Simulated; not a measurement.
**RaSe (zincblende): how the settings move a single-point run**

How sensitive is a single-point run of RaSe (zincblende) to its settings? A reference run comes first, then three runs with altered input.

Computed with an electronic-structure code (reference: DFT PBEsol, scalar-relativistic, plane waves, PAW, unless a step's input says otherwise).

## 1. The structure to begin with

Symmetry: F-43m, No. 216, cubic system. The conventional cell has a = 7.414 Å, b = 7.414 Å, c = 7.414 Å, α = 90.00°, β = 90.00°, γ = 90.00°. Around Ra (site symmetry -43m) lie 4 Se at 3.21 Å. Se (site symmetry -43m) has 4 Ra at 3.21 Å as nearest neighbours.

Coordinates:

```
Ra Se
1.0
     0.00000    3.70701    3.70701
     3.70701    0.00000    3.70701
     3.70701    3.70701    0.00000
Ra Se
1 1
Cartesian
  0.0000 0.0000 0.0000
  1.8535 1.8535 1.8535
```

## 2. The reference run

input.yaml

```yaml
crystal:
  lattice:
    - [0.0, 3.7070114658, 3.7070114658]
    - [3.7070114658, 0.0, 3.7070114658]
    - [3.7070114658, 3.7070114658, 0.0]
  atoms:
    - { symbol: Ra, position: [0.0, 0.0, 0.0] }
    - { symbol: Se, position: [0.25, 0.25, 0.25] }
basis:
  ecutwfc: 600
  ecutrho_ratio: 5
kpoints:
  mp_grid: { grid: [6, 6, 6] }
hamiltonian:
  xc: pbesol
scf:
  occupations: { method: gaussian, width: 0.05 }
output:
  forces: true
  stress: true
  eigenvalues: true
```

The run is started by

```bash
$ dft run input.yaml --threads 4 --pin off --max-ram 4096MiB --backend cpu --events-out ev --progress --plain --runs-dir out
```

The main lines of its log:

```text
[...]
Basis set: ecut = 600 eV, 3479 PW (Γ), exchange–correlation on 96×96×96 points (8 copies of the dense FFT grid, shifted against one another)
[...]
k-points: 16 of 216 (time reversal used)
[...]
SCF iter   1: F=—  HF=-20615.346664 eV  |F-HF|=—  |Δ(HF+E_count)|=         —  Δρ=5.52e-2  dr2=6.20e0  ethr=3.10e-3  ⟨swp⟩=8.8  Hψ=2119  notcnv=0
preconditioner: auto → none  [insulator: Δε(μ)=0.968 eV  Ē_g=10.776 eV  σ=0.050 eV  W_gap=1.00  n_scr=14 (ndim 8)  ℏωp=13.8 eV  f_vac=0.079  D(μ)=0.00/eV (n_scr^D=0)  ε∞_Penn≈2.6]
SCF iter   2: F=—  HF=-20613.166331 eV  |F-HF|=—  |Δ(HF+E_count)|=    2.18e0  Δρ=2.49e-2  dr2=9.29e-1  ethr=3.10e-3  ⟨swp⟩=5.0  Hψ=1100  notcnv=0
[...]
SCF iter   7: F=—  HF=-20612.843194 eV  |F-HF|=—  |Δ(HF+E_count)|=   6.70e-5  Δρ=8.20e-6  dr2=9.31e-8  ethr=2.78e-10  ⟨swp⟩=8.4  Hψ=2454  notcnv=0
SCF iter   8: F=-20612.843194 eV  HF=-20612.843194 eV  |F-HF|=1.09e-8  |Δ(HF+E_count)|=   2.72e-7  Δρ=2.01e-6  dr2=3.35e-9  ethr=2.59e-10  ⟨swp⟩=3.9  Hψ=1595  notcnv=0
[...]
SCF converged after 8 iterations
Free energy (F): -20612.843194 eV
[...]
E sigma→0 (E₀):  -20612.843194 eV
Fermi energy:    5.548725 eV
[...]
  P = ⅓ Tr σ = 0.0008 GPa (0.008 kbar)
[...]
```

It took 2.5 s on 4 threads of Arm Neoverse V1, shared host; peak memory 0.57 GiB.

## 3. Variant: eigensolver.kind davidson

Edit input.yaml of step 2 so:

```diff
@@ -17,2 +17,3 @@
   occupations: { method: gaussian, width: 0.05 }
+  eigensolver: { kind: davidson }
 output:
@@ -20,2 +21 @@
   stress: true
-  eigenvalues: true
```

The run is started by

```bash
$ dft run input.yaml --threads 4 --pin off --max-ram 4096MiB --backend cpu --events-out ev --progress --plain --runs-dir out
```

Standard output, cut to the lines that bear on the results:

```text
Warning: RAYON_NUM_THREADS=4 ignored (pool sized by the plan → 4); use --threads N
[...]
Pseudopotentials: kind: paw
Pseudopotential: Ra, paw, valence charge 20, recommended cutoff 540 eV (normal), Ra.paw
Pseudopotential: Se, paw, valence charge 16, recommended cutoff 420 eV (normal), Se.paw
Functional definition: PBEsol
[...]
Crystal: 2 atoms, lattice volume = 101.883 Å³
Basis set: ecut = 600 eV, 3479 PW (Γ), exchange–correlation on 96×96×96 points (8 copies of the dense FFT grid, shifted against one another)
Bands: 22, of which v1, the nominal top of the filled ones, is band 18 counted from 1 (17 counted from 0)
Symmetry: 24 space group operations
Space group: F-43m (ITA 216), of the structure as read, at distance tolerance 4.7e-5 Å
k-points: 16 of 216 (time reversal used)
[...]
SCF iter   1: F=—  HF=-20615.270943 eV  |F-HF|=—  |Δ(HF+E_count)|=         —  Δρ=5.52e-2  dr2=6.11e0  ethr=1.00e-1  ⟨swp⟩=9.3  Hψ=1161  notcnv=0
[...]
SCF iter   8: F=-20612.843194 eV  HF=-20612.843194 eV  |F-HF|=4.96e-9  |Δ(HF+E_count)|=   9.32e-8  Δρ=6.87e-6  dr2=5.60e-8  ethr=4.60e-9  ⟨swp⟩=3.9  Hψ=950  notcnv=0
[...]
SCF converged after 8 iterations
Free energy (F): -20612.843194 eV
[...]
E sigma→0 (E₀):  -20612.843194 eV
Fermi energy:    5.548729 eV
[...]
--- Forces (eV/Å), atoms counted from 1 ---
  atom   1  Ra     0.00000000    -0.00000000     0.00000000
  atom   2  Se    -0.00000000     0.00000000    -0.00000000
[...]
--- Stress (GPa, compression-positive) ---
        0.000839       0.000000      -0.000000
       -0.000000       0.000839       0.000000
       -0.000000       0.000000       0.000839
  P = ⅓ Tr σ = 0.0008 GPa (0.008 kbar)
```

Wall time 2.2 s (4 threads of Arm Neoverse V1, shared host); peak memory 0.56 GiB.

The changed solver doesn't alter the result here (within 0.5 meV/atom). Cost: the same number of cycles.

## 4. Again, with lower_state_search light, accuracy high

Edit input.yaml of step 2 so:

```diff
@@ -17,2 +17,3 @@
   occupations: { method: gaussian, width: 0.05 }
+  lower_state_search: light
 output:
@@ -20,2 +21,2 @@
   stress: true
-  eigenvalues: true
+accuracy: high
```

The run is started by

```bash
$ dft run input.yaml --threads 4 --pin off --max-ram 4096MiB --backend cpu --events-out ev --progress --plain --runs-dir out
```

Standard output, cut to the lines that bear on the results:

```text
Warning: RAYON_NUM_THREADS=4 ignored (pool sized by the plan → 4); use --threads N
[...]
Pseudopotentials: kind: paw
Pseudopotential: Ra, paw, valence charge 20, recommended cutoff 540 eV (normal), Ra.paw
Pseudopotential: Se, paw, valence charge 16, recommended cutoff 420 eV (normal), Se.paw
Functional definition: PBEsol
[...]
Crystal: 2 atoms, lattice volume = 101.883 Å³
Basis set: ecut = 600 eV, 3479 PW (Γ), exchange–correlation on 108×108×108 points (8 copies of the dense FFT grid, shifted against one another)
Bands: 22, of which v1, the nominal top of the filled ones, is band 18 counted from 1 (17 counted from 0)
Symmetry: 24 space group operations
Space group: F-43m (ITA 216), of the structure as read, at distance tolerance 4.7e-5 Å
k-points: 16 of 216 (time reversal used)
[...]
SCF iter   1: F=—  HF=-20615.346665 eV  |F-HF|=—  |Δ(HF+E_count)|=         —  Δρ=5.52e-2  dr2=6.20e0  ethr=3.10e-3  ⟨swp⟩=8.8  Hψ=2119  notcnv=0
[...]
SCF iter  10: F=-20612.843194 eV  HF=-20612.843194 eV  |F-HF|=1.09e-11  |Δ(HF+E_count)|=  2.40e-10  Δρ=3.67e-8  dr2=1.14e-12  ethr=1.00e-12  ⟨swp⟩=5.8  Hψ=1330  notcnv=0
[...]
SCF converged after 10 iterations
Free energy (F): -20612.843194 eV
[...]
E sigma→0 (E₀):  -20612.843194 eV
Fermi energy:    5.548840 eV
[...]
--- Forces (eV/Å), atoms counted from 1 ---
  atom   1  Ra     0.00000000    -0.00000000    -0.00000000
  atom   2  Se    -0.00000000     0.00000000    -0.00000000
[...]
--- Stress (GPa, compression-positive) ---
        0.000709       0.000000      -0.000000
        0.000000       0.000709       0.000000
       -0.000000       0.000000       0.000709
  P = ⅓ Tr σ = 0.0007 GPa (0.007 kbar)
```

Run time: 2.7 s. Hardware: 4 threads of Arm Neoverse V1, shared host; peak memory 0.6 GiB.

The changed input (search for lower states and accuracy level) leaves the energy the same to the digits printed.

## 5. Again, with symmetry.detect false, occupations.method tetrahedron, dr2_threshold 1.0e-09, width left to its default

Edit input.yaml of step 2 so:

```diff
@@ -8,2 +8,3 @@
     - { symbol: Se, position: [0.25, 0.25, 0.25] }
+  symmetry: { detect: false }
 basis:
@@ -16,3 +17,4 @@
 scf:
-  occupations: { method: gaussian, width: 0.05 }
+  occupations: { method: tetrahedron }
+  convergence: { dr2_threshold: 1.0e-09 }
 output:
@@ -20,2 +22,5 @@
   stress: true
-  eigenvalues: true
+  write_density: true
+  write_potential: true
+  elf: true
+  volumetric_format: npy
```

The run is started by

```bash
$ dft run input.yaml --threads 4 --pin off --max-ram 4096MiB --backend cpu --events-out ev --progress --plain --runs-dir out
```

Standard output, cut to the lines that bear on the results:

```text
Warning: output.forces, output.stress, relax.cell or npt_langevin: where a Kohn–Sham band that disperses or a degenerate level is filled in part under the method tetrahedron, the forces or the stress that this run publishes need not agree with its energy (scf.occupations.method in the [...]
Warning: output.stress: scf.convergence.dr2_threshold = 1e-9 eV is looser than the 2e-10 eV advised for a printed stress (1e-10 eV for each atom of the cell: 2). What an SCF threshold leaves in a stress goes as its square root, and in the free energy as the threshold itself, and one [...]
Warning: RAYON_NUM_THREADS=4 ignored (pool sized by the plan → 4); use --threads N
[...]
Pseudopotentials: kind: paw
Pseudopotential: Ra, paw, valence charge 20, recommended cutoff 540 eV (normal), Ra.paw
Pseudopotential: Se, paw, valence charge 16, recommended cutoff 420 eV (normal), Se.paw
Functional definition: PBEsol
[...]
Crystal: 2 atoms, lattice volume = 101.883 Å³
Basis set: ecut = 600 eV, 3479 PW (Γ), exchange–correlation on 96×96×96 points (8 copies of the dense FFT grid, shifted against one another)
[...]
SCF iter   1: F=—  HF=-20615.346559 eV  |F-HF|=—  |Δ(HF+E_count)|=         —  Δρ=5.52e-2  dr2=6.20e0  ethr=3.10e-3  ⟨swp⟩=9.0  Hψ=15305  notcnv=0
[...]
SCF iter   9: F=-20612.843194 eV  HF=-20612.843194 eV  |F-HF|=1.27e-10  |Δ(HF+E_count)|=   1.46e-8  Δρ=4.31e-7  dr2=2.72e-10  ethr=2.78e-12  ⟨swp⟩=9.0  Hψ=15161  notcnv=0
[...]
SCF converged after 9 iterations
Stability not checked: this state was not tested for a lower state beside it, because cold or Methfessel-Paxton smearing, or corrected tetrahedra, fill the levels in a way that the test cannot read (fill_not_monotonic; see scf.lower_state_search)
Free energy (F): -20612.843194 eV
[...]
E sigma→0 (E₀):  -20612.843194 eV
Fermi energy:    4.595183 eV
[...]
--- Forces (eV/Å), atoms counted from 1 ---
  atom   1  Ra     0.00001612     0.00000391     0.00000534
  atom   2  Se     0.00001149     0.00000344     0.00000459
[...]
--- Stress (GPa, compression-positive) ---
        0.000725      -0.000004      -0.000003
       -0.000004       0.000725      -0.000009
       -0.000003      -0.000009       0.000725
  P = ⅓ Tr σ = 0.0007 GPa (0.007 kbar)
--- Band table (eV; the first three rows and the last of 112) ---
  k-point 0: bands = ["-57.6611", "-57.6611", "-57.6570", "-57.6570", "-57.6570", "-40.5667", "-40.5667", "-40.5667", "-40.5645", "-40.5645", "-23.7359", "-5.8696", "-5.4738", "-5.4738", "-5.4738", "3.8908", "3.8908", "3.8908", "6.4992", "9.5888", "9.5888", "11.0539"]
[...]
```

Run time: 13 s. Hardware: 4 threads of Arm Neoverse V1, shared host; peak memory 0.79 GiB.

The changed input (use of symmetry, smearing and convergence setting) leaves the energy the same to the digits printed.

## 6. Side by side

| run | ending | energy change | pressure (GPa) | gap (eV) | force (eV/Å) | cycles | time |
| --- | --- | --- | --- | --- | --- | --- | --- |
| reference | converged | 0 | 0.0 | 1.90 | 0.00 | 8 | 2.5 s (other work) |
| 1: eigensolver.kind davidson | converged | 0.0 meV/atom | 0.0 | 1.90 | 0.00 | 8 | 2.2 s |
| 2: lower_state_search light, accuracy high | converged | 0.0 meV/atom | 0.0 | 1.90 | 0.00 | 10 | 2.7 s |
| 3: symmetry.detect false, occupations.method tetrahedron, dr2_threshold 1.0e-09, width left to its default | converged | 0.0 meV/atom (σ→0) | 0.0 | 1.90 | 0.00 | 9 | 13 s |

Times don't compare one to one where runs were asked for different outputs or read a saved state (see the inputs); cycles count all SCF loops of a run, searches for a lower state included, where those made up much of it.

Residual by cycle in the longest SCF loop of each run; runs are numbered as in the table. The quantity is the density residual dr2, in eV.

```csv
cycle,reference,run 1,run 2,run 3
1,6.2,6.11,6.2,6.2
2,0.929,0.945,0.929,0.927
3,0.0938,0.0902,0.0938,0.0937
4,0.00476,0.00492,0.00476,0.00476
5,1.1e-4,1.8e-4,1.1e-4,1.1e-4
6,7.5e-6,1.3e-5,7.5e-6,7.5e-6
7,9.3e-8,1.7e-6,9.3e-8,9.3e-8
8,3.3e-9,5.6e-8,3.3e-9,4.2e-9
9,-,-,1.1e-10,2.7e-10
10,-,-,1.1e-12,-
```

What this shows: Among the runs that keep the physical model, none moves the energy noticeably. The sound run leaves out spin-orbit coupling, which matters for gaps with elements this heavy.
